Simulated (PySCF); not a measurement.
# I₂: NMR shieldings, spin-spin couplings, relativistic core levels

Aim: compute the NMR shieldings, spin-spin couplings, relativistic core levels of I₂ (`II`).

Computed with PySCF 2.14.0 and routines of our own; the level stands in each step. Atoms count from 0.

### Step 1. The system as given

2 atoms, charge 0, multiplicity 1; geometry from: GFN2-xTB.

### Step 2. Relaxing the molecule at PBE0-D3(BJ)/def2-SVP

The job: settings as JSON, then the geometry in Å.

```
{"job": {"xc": "PBE0", "basis": "def2-SVP", "d3": "d3bj", "grid": 1, "maxiter": 30, "shake": 0.01, "kind": "geom"}, "charge": 0, "multiplicity": 1}
I      1.353620    -0.028600     0.001520
I     -1.336130    -0.000210    -0.013650
```

On the command line:

```console
OMP_NUM_THREADS=1 python heavy_run.py task.json out
```

One launch serves the whole session: the jobs run in the order shown.

Log:

```text
step   0  E = -595.43913304  max force = 0.001653
step   1  E = -595.43877054  max force = 0.005582
step   2  E = -595.43894133  max force = 0.003448
step   3  E = -595.43903942  max force = 0.000190
step   4  E = -595.43903963  max force = 0.000088
optimisation converged
```

Run time: 16 s. Hardware: 1 thread of Arm Neoverse N1, shared host; peak memory 0.27 GiB.

The steps of the relaxation: (the energy doesn't fall at every step)

| step | energy from step 0 (eV) | largest force component (eV/Å) |
| --- | --- | --- |
| 0 | 0.0000 | 0.0850 |
| 1 | 0.0099 | 0.2870 |
| 2 | 0.0052 | 0.1773 |
| 3 | 0.0025 | 0.0098 |
| 4 | 0.0025 | 0.0045 |

The bond:

| bond | before (Å) | after (Å) | change (Å) |
| --- | --- | --- | --- |
| I0–I1 | 2.690 | 2.683 | -0.007 |

The next job starts from the end point, and lists it.

| at the end point | value |
| --- | --- |
| point group (found at 0.08 Å tolerance) | Dinfh |
| rotational constants (GHz, main isotopes) | 1.107, 1.107 |
| dipole moment (D) | 0.00 |

### Step 3. NMR shieldings: PBE0/pcJ-1 I:dyall-v2z, spin–orbit

The job: settings as JSON, then the geometry in Å.

```
{"job": {"kind": "hnmr", "xc": "PBE0", "basis": {"default": "pcJ-1", "I": "dyall-v2z"}, "rel": "so"}, "charge": 0, "multiplicity": 1}
I     -0.589958    -0.697048     0.983529
I      0.596540     0.670346    -0.996209
```

Method: PBE0/pcJ-1 I:dyall-v2z GIAO NMR shielding, X2C with spin-orbit coupling, screened-nuclear two-electron part, Gaussian nuclei, gas phase.

Log:

```text
spin-free SCF
coarse grid: 16056 points
cycle   1  E = -14230.6903673527  dE = -4.816e-01  |g| = 2.953e-01  |ddm| = 1.786e+00
cycle   2  E = -14230.6918833355  dE = -1.516e-03  |g| = 6.639e-02  |ddm| = 1.541e-01
cycle   3  E = -14230.6922388220  dE = -3.555e-04  |g| = 4.731e-02  |ddm| = 1.036e-01
cycle   4  E = -14230.6926495918  dE = -4.108e-04  |g| = 3.611e-03  |ddm| = 4.456e-02
cycle   5  E = -14230.6926506223  dE = -1.031e-06  |g| = 1.153e-03  |ddm| = 3.972e-03
final grid: 28088 points
cycle   6  E = -14230.6941152411  dE = -7.804e-06  |g| = 4.919e-03  |ddm| = 2.679e-03
cycle   7  E = -14230.6941152489  dE = -7.796e-09  |g| = 1.105e-03  |ddm| = 2.262e-03
cycle   8  E = -14230.6941153288  dE = -7.993e-08  |g| = 9.180e-04  |ddm| = 2.036e-03
cycle   9  E = -14230.6941154807  dE = -1.519e-07  |g| = 1.849e-05  |ddm| = 9.036e-04
cycle  10  E = -14230.6941154808  dE = -5.093e-11  |g| = 1.001e-06  |ddm| = 1.528e-05
converged SCF energy = -14230.6941154808
two-component SCF
cycle   1  E = -14228.8283829287  dE = -1.423e+04  |FDS-SDF| = 1.724e+02
cycle   2  E = -14233.1633166768  dE = -4.335e+00  |FDS-SDF| = 5.648e-01
cycle   3  E = -14233.1655791052  dE = -2.262e-03  |FDS-SDF| = 2.320e-02
cycle   4  E = -14233.1658780016  dE = -2.989e-04  |FDS-SDF| = 1.206e-02
cycle   5  E = -14233.1659378416  dE = -5.984e-05  |FDS-SDF| = 4.616e-03
cycle   6  E = -14233.1659759516  dE = -3.811e-05  |FDS-SDF| = 1.557e-03
cycle   7  E = -14233.1659783116  dE = -2.360e-06  |FDS-SDF| = 2.568e-04
cycle   8  E = -14233.1659783355  dE = -2.391e-08  |FDS-SDF| = 6.555e-05
converged, E = -14233.1659783355

Field gradients (au) and densities at the nuclei (bohr^-3)
atom        Vxx        Vyy        Vzz        centre      nuclear mean
  0 I     -7.8413    -7.8425    15.6838     246060.493     238254.446
  1 I     -7.8413    -7.8425    15.6838     246060.493     238254.446
without picture change
  0 I                           17.0033                    537975.187
  1 I                           17.0033                    537975.187

Core orbital energies (eV)
atom   shell        mean    spread
  0 I  1s       -33019.614   0.000
  0 I  2s        -5126.963   0.000
  0 I  3s        -1045.952   0.000
  0 I  4s         -188.393   0.000
  0 I  5s          -19.940   0.000
  0 I  2p1/2     -4806.787   0.000
  0 I  2p3/2     -4508.597   0.048
  0 I  3p1/2      -913.441   0.000
  0 I  3p3/2      -856.740   0.138
  0 I  4p1/2      -141.581   0.000
  0 I  4p3/2      -130.483   0.342
  0 I  3d3/2      -624.015   0.138
  0 I  3d5/2      -612.251   0.179
  0 I  4d3/2       -54.793   0.411
  0 I  4d5/2       -53.019   0.553
  1 I  1s       -33019.614   0.000
  1 I  2s        -5126.963   0.000
  1 I  3s        -1045.952   0.000
  1 I  4s         -188.393   0.000
  1 I  5s          -19.940   0.000
  1 I  2p1/2     -4806.787   0.000
  1 I  2p3/2     -4508.597   0.048
  1 I  3p1/2      -913.441   0.000
  1 I  3p3/2      -856.740   0.138
  1 I  4p1/2      -141.581   0.000
  1 I  4p3/2      -130.483   0.342
  1 I  3d3/2      -624.015   0.138
  1 I  3d5/2      -612.251   0.179
  1 I  4d3/2       -54.793   0.411
  1 I  4d5/2       -53.019   0.553

vertical triplet (scalar unrestricted SCF): 1.634 eV

Shielding tensors (ppm)
atom      isotropic    diamagn.    paramagn.     s11        s22        s33       span
  0 I      4903.89     5085.48     -181.59    4255.35    4255.38    6200.95    1945.59
  1 I      4903.89     5085.48     -181.59    4255.35    4255.37    6200.95    1945.60
```

It took 4.2 min on 1 thread of Arm Neoverse N1, shared host; peak memory 1.1 GiB.

Key values:

| quantity | value |
| --- | --- |
| energy from spin-orbit coupling | -2.4719 Eh |

The fields below are evaluated on a grid from the run's orbitals.

Frontier orbitals at PBE0/dyall-v2z, with the share of their density that lies nearest to each atom:

| orbital | energy (eV) | lies on |
| --- | --- | --- |
| HOMO | -6.99 | I0, I1 about 50 % each |
| LUMO | -3.74 | I0, I1 about 50 % each |

ELF in a plane through or near 2 of the atoms.

Values, 10 rows by 14 columns:
```
0.00 0.00 0.01 0.03 0.09 0.06 0.01 0.00 0.03 0.10 0.06 0.01 0.00 0.00
0.00 0.00 0.12 0.46 0.63 0.51 0.11 0.03 0.30 0.61 0.58 0.28 0.03 0.00
0.00 0.03 0.32 0.72 0.85 0.77 0.31 0.12 0.60 0.83 0.82 0.55 0.12 0.00
0.00 0.06 0.45 0.78 0.62 0.60 0.57 0.35 0.65 0.58 0.75 0.68 0.20 0.01
0.00 0.06 0.42 0.38 0.70 0.63 0.37 0.57 0.27 0.62 0.37 0.54 0.19 0.02
0.00 0.06 0.39 0.30 0.45 0.53 0.29 0.58 0.44 0.59 0.55 0.48 0.17 0.02
0.00 0.06 0.45 0.61 0.32 0.32 0.51 0.49 0.37 0.37 0.39 0.65 0.20 0.02
0.00 0.05 0.41 0.80 0.86 0.81 0.48 0.22 0.71 0.85 0.86 0.66 0.18 0.01
0.00 0.02 0.26 0.66 0.80 0.70 0.23 0.08 0.51 0.78 0.76 0.48 0.09 0.00
0.00 0.00 0.03 0.20 0.36 0.26 0.04 0.01 0.13 0.35 0.31 0.09 0.00 0.00
```
The map spans 7.9 Å across and 5.2 Å up, centred on the molecule. Atoms in the plane (x, y in Å): I0 (-1.3, 0.0), I1 (1.3, 0.0).

log10 of the density (e/Å³) in the same plane.

Values, 10 rows by 14 columns:
```
-3.5 -3.1 -2.9 -2.6 -2.4 -2.4 -2.6 -2.7 -2.5 -2.4 -2.5 -2.8 -3.4 -4.0
-3.6 -2.9 -2.3 -1.8 -1.5 -1.6 -1.8 -1.9 -1.7 -1.5 -1.6 -2.0 -2.6 -3.4
-3.4 -2.5 -1.8 -1.2 -0.9 -0.9 -1.3 -1.4 -1.1 -0.9 -1.0 -1.5 -2.1 -2.9
-3.0 -2.1 -1.3 -0.6 -0.1 -0.2 -0.6 -0.8 -0.3 -0.1 -0.3 -0.9 -1.7 -2.6
-2.8 -1.9 -1.0 -0.1  1.2  1.1 -0.1 -0.4  0.4  1.6  0.5 -0.5 -1.5 -2.4
-2.8 -1.9 -1.0  0.0  2.3  1.6  0.0 -0.3  0.7  3.6  0.9 -0.5 -1.4 -2.4
-2.9 -2.0 -1.1 -0.3  0.4  0.4 -0.3 -0.5  0.0  0.6  0.0 -0.7 -1.6 -2.4
-3.2 -2.3 -1.5 -0.9 -0.5 -0.5 -0.9 -1.1 -0.7 -0.5 -0.6 -1.2 -1.9 -2.7
-3.5 -2.6 -1.9 -1.4 -1.1 -1.1 -1.4 -1.6 -1.3 -1.1 -1.2 -1.7 -2.3 -3.1
-4.0 -3.3 -2.6 -2.2 -2.0 -2.0 -2.2 -2.3 -2.1 -1.9 -2.0 -2.4 -3.0 -3.3
```
The map spans 7.9 Å across and 5.2 Å up, centred on the molecule. Atoms in the plane (x, y in Å): I0 (-1.3, 0.0), I1 (1.3, 0.0).

On the surface of density 0.002 e/bohr³ the electrostatic potential runs from -0.10 to 1.96 V.

### Step 4. Spin-spin couplings: PBE0/pcJ-1 I:dyall-v2z, spin–orbit

The job: settings as JSON, then the geometry in Å.

```
{"job": {"kind": "hj", "xc": "PBE0", "basis": {"default": "pcJ-1", "I": "dyall-v2z"}, "rel": "so", "atoms": [0]}, "charge": 0, "multiplicity": 1}
I     -0.589958    -0.697048     0.983529
I      0.596540     0.670346    -0.996209
```

With the program's defaults for keys left out, this is: PBE0/pcJ-1 I:dyall-v2z indirect spin-spin coupling, X2C with spin-orbit coupling, screened-nuclear two-electron part, Gaussian nuclei, gas phase.

Log:

```text
spin-free SCF
coarse grid: 16056 points
cycle   1  E = -14230.6903673527  dE = -4.816e-01  |g| = 2.953e-01  |ddm| = 1.786e+00
cycle   2  E = -14230.6918833355  dE = -1.516e-03  |g| = 6.639e-02  |ddm| = 1.541e-01
cycle   3  E = -14230.6922388220  dE = -3.555e-04  |g| = 4.731e-02  |ddm| = 1.036e-01
cycle   4  E = -14230.6926495918  dE = -4.108e-04  |g| = 3.611e-03  |ddm| = 4.456e-02
cycle   5  E = -14230.6926506223  dE = -1.031e-06  |g| = 1.153e-03  |ddm| = 3.972e-03
final grid: 28088 points
cycle   6  E = -14230.6941152411  dE = -7.804e-06  |g| = 4.919e-03  |ddm| = 2.679e-03
cycle   7  E = -14230.6941152489  dE = -7.796e-09  |g| = 1.105e-03  |ddm| = 2.262e-03
cycle   8  E = -14230.6941153288  dE = -7.993e-08  |g| = 9.180e-04  |ddm| = 2.036e-03
cycle   9  E = -14230.6941154807  dE = -1.519e-07  |g| = 1.849e-05  |ddm| = 9.036e-04
cycle  10  E = -14230.6941154808  dE = -5.093e-11  |g| = 1.001e-06  |ddm| = 1.528e-05
converged SCF energy = -14230.6941154808
two-component SCF
cycle   1  E = -14228.8283829287  dE = -1.423e+04  |FDS-SDF| = 1.724e+02
cycle   2  E = -14233.1633166768  dE = -4.335e+00  |FDS-SDF| = 5.648e-01
cycle   3  E = -14233.1655791052  dE = -2.262e-03  |FDS-SDF| = 2.320e-02
cycle   4  E = -14233.1658780016  dE = -2.989e-04  |FDS-SDF| = 1.206e-02
cycle   5  E = -14233.1659378416  dE = -5.984e-05  |FDS-SDF| = 4.616e-03
cycle   6  E = -14233.1659759516  dE = -3.811e-05  |FDS-SDF| = 1.557e-03
cycle   7  E = -14233.1659783116  dE = -2.360e-06  |FDS-SDF| = 2.568e-04
cycle   8  E = -14233.1659783355  dE = -2.391e-08  |FDS-SDF| = 6.555e-05
converged, E = -14233.1659783355

Indirect spin-spin couplings
  i        j     bonds      J/Hz   K/1e19 T2/J   anisotropy/Hz
  0 127I    1 127I    1     4888.09    10026.13     -4962.1
```

Run time: 3.7 min. Hardware: 1 thread of Arm Neoverse N1, shared host; peak memory 0.75 GiB.

From this job:

| quantity | value |
| --- | --- |
| energy from spin-orbit coupling | -2.4719 Eh |

### Step 5. Relativistic core levels: PBE0/pcJ-1 I:dyall-v2z, spin–orbit

The job: settings as JSON, then the geometry in Å.

```
{"job": {"kind": "hxps", "xc": "PBE0", "basis": {"default": "pcJ-1", "I": "dyall-v2z"}, "rel": "so", "holes": [[0, "3d"], [0, "4d"]]}, "charge": 0, "multiplicity": 1}
I     -0.589958    -0.697048     0.983529
I      0.596540     0.670346    -0.996209
```

Method: PBE0/pcJ-1 I:dyall-v2z core ionisation, delta-SCF with one localised hole, X2C with spin-orbit coupling, screened-nuclear two-electron part, Gaussian nuclei, gas phase.

Log:

```text
spin-free SCF
coarse grid: 16056 points
cycle   1  E = -14230.6903673527  dE = -4.816e-01  |g| = 2.953e-01  |ddm| = 1.786e+00
cycle   2  E = -14230.6918833355  dE = -1.516e-03  |g| = 6.639e-02  |ddm| = 1.541e-01
cycle   3  E = -14230.6922388220  dE = -3.555e-04  |g| = 4.731e-02  |ddm| = 1.036e-01
cycle   4  E = -14230.6926495918  dE = -4.108e-04  |g| = 3.611e-03  |ddm| = 4.456e-02
cycle   5  E = -14230.6926506223  dE = -1.031e-06  |g| = 1.153e-03  |ddm| = 3.972e-03
final grid: 28088 points
cycle   6  E = -14230.6941152411  dE = -7.804e-06  |g| = 4.919e-03  |ddm| = 2.679e-03
cycle   7  E = -14230.6941152489  dE = -7.796e-09  |g| = 1.105e-03  |ddm| = 2.262e-03
cycle   8  E = -14230.6941153288  dE = -7.993e-08  |g| = 9.180e-04  |ddm| = 2.036e-03
cycle   9  E = -14230.6941154807  dE = -1.519e-07  |g| = 1.849e-05  |ddm| = 9.036e-04
cycle  10  E = -14230.6941154808  dE = -5.093e-11  |g| = 1.001e-06  |ddm| = 1.528e-05
converged SCF energy = -14230.6941154808
two-component SCF
cycle   1  E = -14228.8283829287  dE = -1.423e+04  |FDS-SDF| = 1.724e+02
cycle   2  E = -14233.1633166768  dE = -4.335e+00  |FDS-SDF| = 5.648e-01
cycle   3  E = -14233.1655791052  dE = -2.262e-03  |FDS-SDF| = 2.320e-02
cycle   4  E = -14233.1658780016  dE = -2.989e-04  |FDS-SDF| = 1.206e-02
cycle   5  E = -14233.1659378416  dE = -5.984e-05  |FDS-SDF| = 4.616e-03
cycle   6  E = -14233.1659759516  dE = -3.811e-05  |FDS-SDF| = 1.557e-03
cycle   7  E = -14233.1659783116  dE = -2.360e-06  |FDS-SDF| = 2.568e-04
cycle   8  E = -14233.1659783355  dE = -2.391e-08  |FDS-SDF| = 6.555e-05
converged, E = -14233.1659783355

Field gradients (au) and densities at the nuclei (bohr^-3)
atom        Vxx        Vyy        Vzz        centre      nuclear mean
  0 I     -7.8413    -7.8425    15.6838     246060.493     238254.446
  1 I     -7.8413    -7.8425    15.6838     246060.493     238254.446
without picture change
  0 I                           17.0033                    537975.187
  1 I                           17.0033                    537975.187

Core orbital energies (eV)
atom   shell        mean    spread
  0 I  1s       -33019.614   0.000
  0 I  2s        -5126.963   0.000
  0 I  3s        -1045.952   0.000
  0 I  4s         -188.393   0.000
  0 I  5s          -19.940   0.000
  0 I  2p1/2     -4806.787   0.000
  0 I  2p3/2     -4508.597   0.048
  0 I  3p1/2      -913.441   0.000
  0 I  3p3/2      -856.740   0.138
  0 I  4p1/2      -141.581   0.000
  0 I  4p3/2      -130.483   0.342
  0 I  3d3/2      -624.015   0.138
  0 I  3d5/2      -612.251   0.179
  0 I  4d3/2       -54.793   0.411
  0 I  4d5/2       -53.019   0.553
  1 I  1s       -33019.614   0.000
  1 I  2s        -5126.963   0.000
  1 I  3s        -1045.952   0.000
  1 I  4s         -188.393   0.000
  1 I  5s          -19.940   0.000
  1 I  2p1/2     -4806.787   0.000
  1 I  2p3/2     -4508.597   0.048
  1 I  3p1/2      -913.441   0.000
  1 I  3p3/2      -856.740   0.138
  1 I  4p1/2      -141.581   0.000
  1 I  4p3/2      -130.483   0.342
  1 I  3d3/2      -624.015   0.138
  1 I  3d5/2      -612.251   0.179
  1 I  4d3/2       -54.793   0.411
  1 I  4d5/2       -53.019   0.553

hole in 3d5/2 of atom 0
cycle   1  E = -14209.5103133686  dE = -1.421e+04  |FDS-SDF| = 4.794e+00
cycle   2  E = -14209.7212527275  dE = -2.109e-01  |FDS-SDF| = 3.520e+00
cycle   3  E = -14210.2079521961  dE = -4.867e-01  |FDS-SDF| = 2.181e-01
cycle   4  E = -14210.2146098283  dE = -6.658e-03  |FDS-SDF| = 1.435e-01
cycle   5  E = -14210.2181661773  dE = -3.556e-03  |FDS-SDF| = 1.711e-02
cycle   6  E = -14210.2247360926  dE = -6.570e-03  |FDS-SDF| = 1.155e-01
cycle   7  E = -14210.2409169415  dE = -1.618e-02  |FDS-SDF| = 2.879e-01
cycle   8  E = -14210.2770910888  dE = -3.617e-02  |FDS-SDF| = 9.757e-01
cycle   9  E = -14210.1392942027  dE =  1.378e-01  |FDS-SDF| = 2.921e+00
cycle  10  E = -14210.1963767827  dE = -5.708e-02  |FDS-SDF| = 2.483e+00
cycle  11  E = -14210.1763735879  dE =  2.000e-02  |FDS-SDF| = 2.651e+00
...
cycle  51  E = -14210.3931805425  dE =  1.761e-04  |FDS-SDF| = 1.515e-02
cycle  52  E = -14210.3931047845  dE =  7.576e-05  |FDS-SDF| = 1.407e-02
cycle  53  E = -14210.3930271830  dE =  7.760e-05  |FDS-SDF| = 2.008e-02
cycle  54  E = -14210.3933260620  dE = -2.989e-04  |FDS-SDF| = 7.584e-03
cycle  55  E = -14210.3931315683  dE =  1.945e-04  |FDS-SDF| = 1.796e-02
cycle  56  E = -14210.3930777486  dE =  5.382e-05  |FDS-SDF| = 2.133e-02
cycle  57  E = -14210.3933129604  dE = -2.352e-04  |FDS-SDF| = 1.340e-02
cycle  58  E = -14210.3934508355  dE = -1.379e-04  |FDS-SDF| = 8.257e-03
cycle  59  E = -14210.3935111484  dE = -6.031e-05  |FDS-SDF| = 7.458e-03
cycle  60  E = -14210.3935463671  dE = -3.522e-05  |FDS-SDF| = 8.794e-03
not converged, last E = -14210.3935463671
hole in 4d5/2 of atom 0
cycle   1  E = -14230.8624148333  dE = -1.423e+04  |FDS-SDF| = 1.268e+00
cycle   2  E = -14230.9179482369  dE = -5.553e-02  |FDS-SDF| = 1.315e+00
cycle   3  E = -14231.0776539453  dE = -1.597e-01  |FDS-SDF| = 1.070e-01
cycle   4  E = -14231.0789048013  dE = -1.251e-03  |FDS-SDF| = 4.653e-02
cycle   5  E = -14231.0791742110  dE = -2.694e-04  |FDS-SDF| = 7.365e-03
cycle   6  E = -14231.0792591088  dE = -8.490e-05  |FDS-SDF| = 4.095e-03
cycle   7  E = -14231.0793303139  dE = -7.121e-05  |FDS-SDF| = 4.107e-03
cycle   8  E = -14231.0793681253  dE = -3.781e-05  |FDS-SDF| = 4.582e-03
cycle   9  E = -14231.0793140631  dE =  5.406e-05  |FDS-SDF| = 3.050e-03
cycle  10  E = -14231.0793094749  dE =  4.588e-06  |FDS-SDF| = 1.736e-03
cycle  11  E = -14231.0793179952  dE = -8.520e-06  |FDS-SDF| = 1.943e-03
...
cycle  51  E = -14231.0792887522  dE = -7.662e-07  |FDS-SDF| = 4.060e-04
cycle  52  E = -14231.0792896099  dE = -8.578e-07  |FDS-SDF| = 3.976e-04
cycle  53  E = -14231.0792898633  dE = -2.533e-07  |FDS-SDF| = 4.019e-04
cycle  54  E = -14231.0792898220  dE =  4.123e-08  |FDS-SDF| = 3.977e-04
cycle  55  E = -14231.0792898095  dE =  1.255e-08  |FDS-SDF| = 3.958e-04
cycle  56  E = -14231.0792898966  dE = -8.710e-08  |FDS-SDF| = 3.981e-04
cycle  57  E = -14231.0792899481  dE = -5.153e-08  |FDS-SDF| = 3.984e-04
cycle  58  E = -14231.0792899971  dE = -4.898e-08  |FDS-SDF| = 3.983e-04
cycle  59  E = -14231.0792899294  dE =  6.771e-08  |FDS-SDF| = 4.005e-04
cycle  60  E = -14231.0792898047  dE =  1.247e-07  |FDS-SDF| = 3.971e-04
not converged, last E = -14231.0792898047

Core binding energies (eV)
atom   line    delta-SCF   -orbital   splitting
  0 I  3d5/2        None     612.25    11.764
  0 I  4d5/2        None      53.02     1.774
```

Wall time 17 min (1 thread of Arm Neoverse N1, shared host); peak memory 0.92 GiB.

Why it failed: The run did not converge. Numbers from the part that failed are no properties of the molecule.

### Step 6. NMR shieldings: PBE0/pcJ-1 I:dyall-v2z, non-relativistic

The job: settings as JSON, then the geometry in Å.

```
{"job": {"kind": "hnmr", "xc": "PBE0", "basis": {"default": "pcJ-1", "I": "dyall-v2z"}, "rel": "nr"}, "charge": 0, "multiplicity": 1}
I     -0.589958    -0.697048     0.983529
I      0.596540     0.670346    -0.996209
```

Level: PBE0/pcJ-1 I:dyall-v2z GIAO NMR shielding, non-relativistic, Gaussian nuclei, gas phase.

Log:

```text
non-relativistic SCF
coarse grid: 16056 points
cycle   1  E = -13839.8749218371  dE = -4.900e+02  |g| = 1.205e+01  |ddm| = 3.694e+00
cycle   2  E = -13840.1261309619  dE = -2.512e-01  |g| = 3.254e+00  |ddm| = 1.522e+00
cycle   3  E = -13840.2696520507  dE = -1.435e-01  |g| = 1.194e+00  |ddm| = 1.404e+00
cycle   4  E = -13840.3216058170  dE = -5.195e-02  |g| = 1.398e-01  |ddm| = 6.586e-01
cycle   5  E = -13840.3233742874  dE = -1.768e-03  |g| = 1.867e-02  |ddm| = 1.428e-01
cycle   6  E = -13840.3234761940  dE = -1.019e-04  |g| = 2.986e-03  |ddm| = 2.696e-02
cycle   7  E = -13840.3234782842  dE = -2.090e-06  |g| = 1.777e-04  |ddm| = 3.532e-03
final grid: 28088 points
cycle   8  E = -13840.3238560321  dE = -2.231e-07  |g| = 5.085e-04  |ddm| = 1.535e-03
cycle   9  E = -13840.3238560331  dE = -1.040e-09  |g| = 1.374e-04  |ddm| = 2.080e-04
cycle  10  E = -13840.3238560338  dE = -6.730e-10  |g| = 8.957e-05  |ddm| = 1.315e-04
converged SCF energy = -13840.3238560338
check of the scalar solution
cycle   1  E = -13840.3238560337  dE = -1.384e+04  |FDS-SDF| = 8.957e-05
cycle   2  E = -13840.3238560339  dE = -1.946e-10  |FDS-SDF| = 6.993e-05
converged, E = -13840.3238560339

Field gradients (au) and densities at the nuclei (bohr^-3)
atom        Vxx        Vyy        Vzz        centre      nuclear mean
  0 I     -6.8424    -6.8436    13.6861     104144.590     103768.330
  1 I     -6.8424    -6.8436    13.6861     104144.590     103768.330

Core orbital energies (eV)
atom   shell        mean    spread
  0 I  1s       -31742.686   0.000
  0 I  2s        -4807.162   0.000
  0 I  3s         -978.611   0.000
  0 I  4s         -174.966   0.000
  0 I  5s          -18.771   0.000
  0 I  2p        -4514.922   0.073
  0 I  3p         -855.274   0.211
  0 I  4p         -131.220   0.528
  0 I  3d         -626.753   0.198
  0 I  4d          -56.323   0.618
  1 I  1s       -31742.686   0.000
  1 I  2s        -4807.162   0.000
  1 I  3s         -978.611   0.000
  1 I  4s         -174.966   0.000
  1 I  5s          -18.771   0.000
  1 I  2p        -4514.922   0.073
  1 I  3p         -855.274   0.211
  1 I  4p         -131.220   0.528
  1 I  3d         -626.753   0.198
  1 I  4d          -56.323   0.618

Shielding tensors (ppm)
atom      isotropic    diamagn.    paramagn.     s11        s22        s33       span
  0 I      3744.54     5502.60    -1758.06    2860.02    2860.06    5513.54    2653.52
  1 I      3744.54     5502.60    -1758.06    2860.02    2860.06    5513.54    2653.52
```

It took 55 s on 1 thread of Arm Neoverse N1, shared host; peak memory 0.95 GiB.

### Step 7. Spin-spin couplings: PBE0/pcJ-1 I:dyall-v2z, non-relativistic

The job: settings as JSON, then the geometry in Å.

```
{"job": {"kind": "hj", "xc": "PBE0", "basis": {"default": "pcJ-1", "I": "dyall-v2z"}, "rel": "nr", "atoms": [0]}, "charge": 0, "multiplicity": 1}
I     -0.589958    -0.697048     0.983529
I      0.596540     0.670346    -0.996209
```

Method: PBE0/pcJ-1 I:dyall-v2z indirect spin-spin coupling, non-relativistic, Gaussian nuclei, gas phase.

Log:

```text
non-relativistic SCF
coarse grid: 16056 points
cycle   1  E = -13839.8749218371  dE = -4.900e+02  |g| = 1.205e+01  |ddm| = 3.694e+00
cycle   2  E = -13840.1261309619  dE = -2.512e-01  |g| = 3.254e+00  |ddm| = 1.522e+00
cycle   3  E = -13840.2696520507  dE = -1.435e-01  |g| = 1.194e+00  |ddm| = 1.404e+00
cycle   4  E = -13840.3216058170  dE = -5.195e-02  |g| = 1.398e-01  |ddm| = 6.586e-01
cycle   5  E = -13840.3233742874  dE = -1.768e-03  |g| = 1.867e-02  |ddm| = 1.428e-01
cycle   6  E = -13840.3234761940  dE = -1.019e-04  |g| = 2.986e-03  |ddm| = 2.696e-02
cycle   7  E = -13840.3234782842  dE = -2.090e-06  |g| = 1.777e-04  |ddm| = 3.532e-03
final grid: 28088 points
cycle   8  E = -13840.3238560321  dE = -2.231e-07  |g| = 5.085e-04  |ddm| = 1.535e-03
cycle   9  E = -13840.3238560331  dE = -1.040e-09  |g| = 1.374e-04  |ddm| = 2.080e-04
cycle  10  E = -13840.3238560338  dE = -6.730e-10  |g| = 8.957e-05  |ddm| = 1.315e-04
converged SCF energy = -13840.3238560338
two-component SCF
cycle   1  E = -13840.3238560338  dE = -1.384e+04  |FDS-SDF| = 8.957e-05
cycle   2  E = -13840.3238560341  dE = -2.055e-10  |FDS-SDF| = 6.993e-05
converged, E = -13840.3238560341

Indirect spin-spin couplings
  i        j     bonds      J/Hz   K/1e19 T2/J   anisotropy/Hz
  0 127I    1 127I    1     4614.83     9465.64     -4718.5
```

Run time: 2.9 min. Hardware: 1 thread of Arm Neoverse N1, shared host; peak memory 0.69 GiB.

[end of part 1 of 2]
